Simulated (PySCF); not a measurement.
# C₆H₉F: runs on many settings

Aim: see how C₆H₉F (`C=C(F)/C(C)=C/C`) answers to the choice of functional, basis, grid and SCF options, and what happens with inputs that are wrong on purpose.

The runs use PySCF 2.14.0, with density-fitted response routines of our own; the level of theory stands in each step. All values are computed, except where a source is named. Atoms count from 0, in the outputs and in this text.

### 1 The starting structure

16 atoms, charge 0, multiplicity 1; geometry from: GFN2-xTB.

Bonds of the start (Å): C0–C1 1.33, C1–F2 1.36, C1–C3 1.46, C3–C4 1.50, C3–C5 1.34, C5–C6 1.49, C0–H7 1.07, C0–H8 1.08, C4–H9 1.09, C4–H10 1.09, C4–H11 1.08, C5–H12 1.08, C6–H13 1.09, C6–H14 1.09, C6–H15 1.09.

### 2 TDDFT and polarisability: BHandHLYP/6-311+G(2d,p)

The job: settings as JSON, then the geometry in Å.

```
{"job": {"kind": "uv", "xc": "BHandHLYP", "basis": "6-311+G(2d,p)", "nstates": 6, "ntriplets": 5, "tda": false, "scf": {"guess": "atom"}}, "charge": 0, "multiplicity": 1}
C      2.578190     0.244724    -0.526054
C      1.580745    -0.119372     0.271297
F      1.913733    -0.664125     1.472108
C      0.143541    -0.014026     0.031206
C     -0.245143     0.581612    -1.290232
C     -0.711999    -0.438448     0.968056
C     -2.200093    -0.425739     0.933569
H      2.405949     0.681748    -1.489051
H      3.599077     0.107059    -0.217950
H      0.152335     1.591292    -1.378424
H      0.159268    -0.016584    -2.104929
H     -1.322535     0.627767    -1.402455
H     -0.304567    -0.849999     1.882736
H     -2.601921    -0.010820     0.014634
H     -2.575241    -1.442882     1.050215
H     -2.578939     0.156738     1.773865
```

Level: TDDFT BHandHLYP/6-311+G(2d,p), vertical, gas phase, core orbitals frozen in the response.

Run with:

```
> OMP_NUM_THREADS=1 python probes_run.py task.json out
```

This one command runs all jobs of the session in turn.

The log of the run:

```text
final grid: 127200 points
cycle   1  E = -333.4740352568  dE =  2.263e+00  |g| = 1.082e+00  |ddm| = 4.723e+00
cycle   2  E = -333.5886634521  dE = -1.146e-01  |g| = 8.424e-01  |ddm| = 3.194e+00
cycle   3  E = -333.7741621299  dE = -1.855e-01  |g| = 8.582e-02  |ddm| = 1.906e+00
cycle   4  E = -333.7754692987  dE = -1.307e-03  |g| = 5.246e-02  |ddm| = 1.489e-01
cycle   5  E = -333.7760936097  dE = -6.243e-04  |g| = 1.025e-02  |ddm| = 1.013e-01
cycle   6  E = -333.7761159243  dE = -2.231e-05  |g| = 3.045e-03  |ddm| = 2.796e-02
cycle   7  E = -333.7761182554  dE = -2.331e-06  |g| = 6.026e-04  |ddm| = 6.972e-03
cycle   8  E = -333.7761183585  dE = -1.031e-07  |g| = 3.406e-04  |ddm| = 2.293e-03
cycle   9  E = -333.7761183868  dE = -2.830e-08  |g| = 5.822e-05  |ddm| = 5.831e-04
cycle  10  E = -333.7761183883  dE = -1.554e-09  |g| = 3.241e-05  |ddm| = 2.311e-04
cycle  11  E = -333.7761183886  dE = -2.271e-10  |g| = 1.264e-05  |ddm| = 8.481e-05
converged SCF energy = -333.7761183886

Static polarisability (au): isotropic 76.911, principal 50.924 65.405 114.403

Singlet excitations
state   eV       nm        f      main configurations
  1   5.7515    215.6   0.73735   H->L 0.98
  2   6.1047    203.1   0.00700   H->L+1 0.86
  3   6.6994    185.1   0.01279   H->L+2 0.87
  4   6.8654    180.6   0.00353   H->L+3 0.85
  5   7.2683    170.6   0.00803   H->L+4 0.72, H->L+7 0.10
  6   7.3105    169.6   0.02990   H->L+5 0.52, H-1->L 0.43

Triplet excitations (Tamm-Dancoff, eV): 3.2393 4.8685 6.0147 6.6295 6.8354
```

It took 1.9 min on 1 thread of Intel Xeon at 2.50GHz, shared host; peak memory 0.86 GiB.

The orbitals next to the gap, with their largest atomic shares:

| orbital | eV | atoms |
| --- | --- | --- |
| HOMO−3 | -11.85 | F2 15 %, C3 14 %, C5 12 % |
| HOMO−2 | -11.25 | C5 21 %, C6 16 %, C3 15 % |
| HOMO−1 | -9.52 | C1 24 %, C3 19 %, C0 19 % |
| HOMO | -7.49 | C0 30 %, C5 26 %, C3 18 % |
| LUMO | 0.22 | C0 29 %, C5 24 %, C1 18 % |
| LUMO+1 | 0.64 | C4 27 %, C6 21 %, C5 13 % |
| LUMO+2 | 1.06 | C0 28 %, C6 28 %, C4 18 % |

With each of the 6 states as a Gaussian band of 0.4 eV half-width at 1/e, the curve within the window shown has maxima at 216 nm (ε 30,000), 171 nm (ε 1,600) L/(mol cm). Beyond the last state computed it falls off for lack of states. The curve at chosen wavelengths:

```
 nm  ε (L/mol/cm)
163           854
166          1304
169          1594
172          1626
175          1462
178          1237
181          1052
185           938
188          1048
191          1544
194          2767
197          5101
200          8788
203         13703
206         19250
209         24453
212         28268
215         29940
218         29247
222         25268
225         20928
228         16298
231         11993
234          8377
237          5578
240          3554
```

Leading natural transition orbitals of singlet state 1: the hole lies on C0, C5 about 25 % each; C3 18 %; C1 11 %; the particle on C1, C5 about 17 % each; C0, C3 about 13 % each; H7, H8 about 10 % each.

Further results of this job:

| property | computed |
| --- | --- |
| dipole moment (D) | 1.96 |
| polarisability (Å³) | 11.40 |
| HOMO–LUMO gap (eV) | 7.71 |
| −ε(HOMO) (eV) | 7.49 |

Orbitals, density, ELF and potential are computed afterwards from the orbital file.

Frontier orbitals at BHandHLYP/6-311+G(2d,p), with the share of their density that lies nearest to each atom:

| orbital | energy (eV) | lies on |
| --- | --- | --- |
| HOMO | -7.49 | C0, C5 about 25 % each; C3 18 %; C1 11 % |
| LUMO | 0.22 | C5 21 %; C0, C1 about 15 % each; C3 12 % |

ELF in a plane through or near 12 of the atoms.

Ten even steps from '0' (0.00) to '9' (1.00):
```
0000000000000000000000000000
0000000000000000000000000000
0000000000000000000000000000
0000000000000002200000000000
0000000000011159960000000000
0000000000134489960010000000
0000027710264189911896000000
0000069980152558407997100000
0000059993027872029995000000
0000026974135234246562000000
0000357137477548484924100000
0004999758438462867464100000
0004999734342037763232000000
0001899203775029992000000000
0000031028648309994000000000
0000000037887305982000000000
0000000002222000100000000000
0000000000000000000000000000
0000000000000000000000000000
0000000000000000000000000000
```
The map spans 12.1 Å across and 9.5 Å up, centred on the molecule. Atoms in the plane (x, y in Å): C0 (-2.6, -0.3), C1 (-1.4, -0.8), F2 (-1.2, -2.2), C3 (-0.1, -0.1), C4 (-0.3, 1.4), C5 (1.0, -0.8), C6 (2.4, -0.2), H7 (-2.8, 0.7), H8 (-3.5, -1.0), H11 (0.7, 1.9), H12 (1.0, -1.8), H13 (2.5, 0.9).

On the surface of density 0.002 e/bohr³ the electrostatic potential runs from -1.02 V near F2 to 0.97 V near H7.

### 3 Shielding tensors: PBE0/MINI

The job, as its differences from that of step 2:

```diff
@@ -1,2 +1,2 @@
-{"job": {"kind": "uv", "xc": "BHandHLYP", "basis": "6-311+G(2d,p)", "nstates": 6, "ntriplets": 5, "tda": false, "scf": {"guess": "atom"}}, "charge": 0, "multiplicity": 1}
+{"job": {"kind": "nmr", "xc": "PBE0", "basis": "MINI", "pop": true, "gauge": [0, 0, 50], "scf": {"max_cycle": 78}}, "charge": 0, "multiplicity": 1}
 C      2.578190     0.244724    -0.526054
```

With the program's defaults for keys left out, this is: common gauge origin PBE0/MINI NMR shielding, non-relativistic, gas phase.

The log of the run:

```text
final grid: 127200 points
cycle   1  E = -330.8419794966  dE =  1.124e+00  |g| = 3.757e-01  |ddm| = 5.991e+00
cycle   2  E = -330.8350783097  dE =  6.901e-03  |g| = 4.331e-01  |ddm| = 1.210e+00
cycle   3  E = -330.8919606110  dE = -5.688e-02  |g| = 5.067e-02  |ddm| = 6.415e-01
cycle   4  E = -330.8927601149  dE = -7.995e-04  |g| = 1.947e-02  |ddm| = 1.136e-01
cycle   5  E = -330.8928797179  dE = -1.196e-04  |g| = 4.268e-03  |ddm| = 3.365e-02
cycle   6  E = -330.8928852730  dE = -5.555e-06  |g| = 1.820e-03  |ddm| = 9.746e-03
cycle   7  E = -330.8928864589  dE = -1.186e-06  |g| = 3.650e-04  |ddm| = 3.605e-03
cycle   8  E = -330.8928865041  dE = -4.522e-08  |g| = 6.333e-05  |ddm| = 6.409e-04
cycle   9  E = -330.8928865056  dE = -1.529e-09  |g| = 1.056e-05  |ddm| = 1.307e-04
cycle  10  E = -330.8928865057  dE = -3.945e-11  |g| = 2.070e-06  |ddm| = 1.834e-05
converged SCF energy = -330.8928865057

GIAO shielding tensors (ppm)
atom      isotropic    diamagn.    paramagn.     s11        s22        s33       span
  0 C    -1869.614   -1196.113    -673.501  -4361.002  -2406.210   1158.371   5519.373
  1 C     -510.518     -40.011    -470.507  -1232.986   -575.990    277.422   1510.408
  2 F    -2767.214    2643.345   -5410.559  -5230.531  -3642.332    571.220   5801.751
  3 C     -676.343     -88.369    -587.974  -1813.640   -495.843    280.452   2094.092
  4 C    -1746.244   -1652.804     -93.440  -3281.711  -2437.103    480.082   3761.793
  5 C     1905.364    1864.598      40.766   -202.248   2354.817   3563.522   3765.770
  6 C      471.263     742.218    -270.955  -1322.648    593.062   2143.376   3466.024
  7 H    -2822.829   -3292.659     469.831  -4830.820  -3970.024    332.357   5163.176
  8 H      -91.351      23.309    -114.660  -2739.046   -191.086   2656.079   5395.125
  9 H    -1109.040   -1334.615     225.575  -2891.668  -1980.876   1545.423   4437.091
 10 H    -2805.015   -3528.316     723.301  -4566.278  -4132.301    283.533   4849.811
 11 H    -1293.533   -1638.420     344.887  -3505.861  -1732.632   1357.894   4863.755
 12 H     2943.817    3634.344    -690.527    -40.697   4026.217   4845.932   4886.630
 13 H    -1670.048   -2051.880     381.833  -3450.942  -2549.912    990.711   4441.653
 14 H      448.960     530.941     -81.981  -1874.572    724.336   2497.117   4371.690
 15 H     2025.352    2546.075    -520.722   -647.604   2882.579   3841.082   4488.686
```

It took 16 s on 1 thread of Intel Xeon at 2.50GHz, shared host.

The run ended normally, but its values are not to be used for the molecule: a common gauge origin replaces GIAOs, so the shieldings depend on where the origin lies; the basis MINI is minimal.

### 4 Shielding tensors: WP04/pcSseg-1

The job, as its differences from that of step 3:

```diff
@@ -1,2 +1,2 @@
-{"job": {"kind": "nmr", "xc": "PBE0", "basis": "MINI", "pop": true, "gauge": [0, 0, 50], "scf": {"max_cycle": 78}}, "charge": 0, "multiplicity": 1}
+{"job": {"kind": "nmr", "xc": "WP04", "basis": "pcSseg-1", "pop": false, "grid": 0, "scf": {"diis": false, "max_cycle": 55}}, "charge": 0, "multiplicity": 1}
 C      2.578190     0.244724    -0.526054
```

Method: GIAO WP04/pcSseg-1 NMR shielding, non-relativistic, gas phase.

The log of the run:

```text
final grid: 13184 points
cycle   1  E = -341.3159636841  dE =  6.816e-01  |g| = 8.978e-01  |ddm| = 3.735e+00
cycle   2  E = -341.2006983639  dE =  1.153e-01  |g| = 1.227e+00  |ddm| = 1.671e+00
cycle   3  E = -340.9055694422  dE =  2.951e-01  |g| = 1.810e+00  |ddm| = 1.989e+00
cycle   4  E = -339.6997466064  dE =  1.206e+00  |g| = 3.128e+00  |ddm| = 3.663e+00
cycle   5  E = -337.5728598626  dE =  2.127e+00  |g| = 4.411e+00  |ddm| = 5.234e+00
cycle   6  E = -321.1037812090  dE =  1.647e+01  |g| = 8.686e+00  |ddm| = 1.193e+01
cycle   7  E = -276.7917439841  dE =  4.431e+01  |g| = 1.188e+01  |ddm| = 3.691e+01
cycle   8  E = -239.8523322158  dE =  3.694e+01  |g| = 1.411e+01  |ddm| = 3.599e+01
cycle   9  E = -209.5559323803  dE =  3.030e+01  |g| = 1.835e+01  |ddm| = 3.296e+01
cycle  10  E = -174.9460759634  dE =  3.461e+01  |g| = 1.690e+01  |ddm| = 3.319e+01
[... 35 cycles left out ...]
cycle  46  E = -30.3429225512  dE = -2.459e+01  |g| = 2.202e+01  |ddm| = 2.570e+01
cycle  47  E = -5.7491291603  dE =  2.459e+01  |g| = 2.441e+01  |ddm| = 2.570e+01
cycle  48  E = -30.3429225512  dE = -2.459e+01  |g| = 2.202e+01  |ddm| = 2.570e+01
cycle  49  E = -5.7491291604  dE =  2.459e+01  |g| = 2.441e+01  |ddm| = 2.570e+01
cycle  50  E = -30.3429225512  dE = -2.459e+01  |g| = 2.202e+01  |ddm| = 2.570e+01
cycle  51  E = -5.7491291604  dE =  2.459e+01  |g| = 2.441e+01  |ddm| = 2.570e+01
cycle  52  E = -30.3429225512  dE = -2.459e+01  |g| = 2.202e+01  |ddm| = 2.570e+01
cycle  53  E = -5.7491291604  dE =  2.459e+01  |g| = 2.441e+01  |ddm| = 2.570e+01
cycle  54  E = -30.3429225512  dE = -2.459e+01  |g| = 2.202e+01  |ddm| = 2.570e+01
cycle  55  E = -5.7491291604  dE =  2.459e+01  |g| = 2.441e+01  |ddm| = 2.570e+01
SCF not converged, last energy = -5.7491291604
```

It took 23 s on 1 thread of Intel Xeon at 2.50GHz, shared host; peak memory 0.63 GiB.

Diagnosis: The SCF swings between two densities 24.59 Eh apart: plain iteration without DIIS overshoots. Cure: turn DIIS on. Numbers printed on the way are no properties of the molecule.

(Continued in part 2 of 2.)
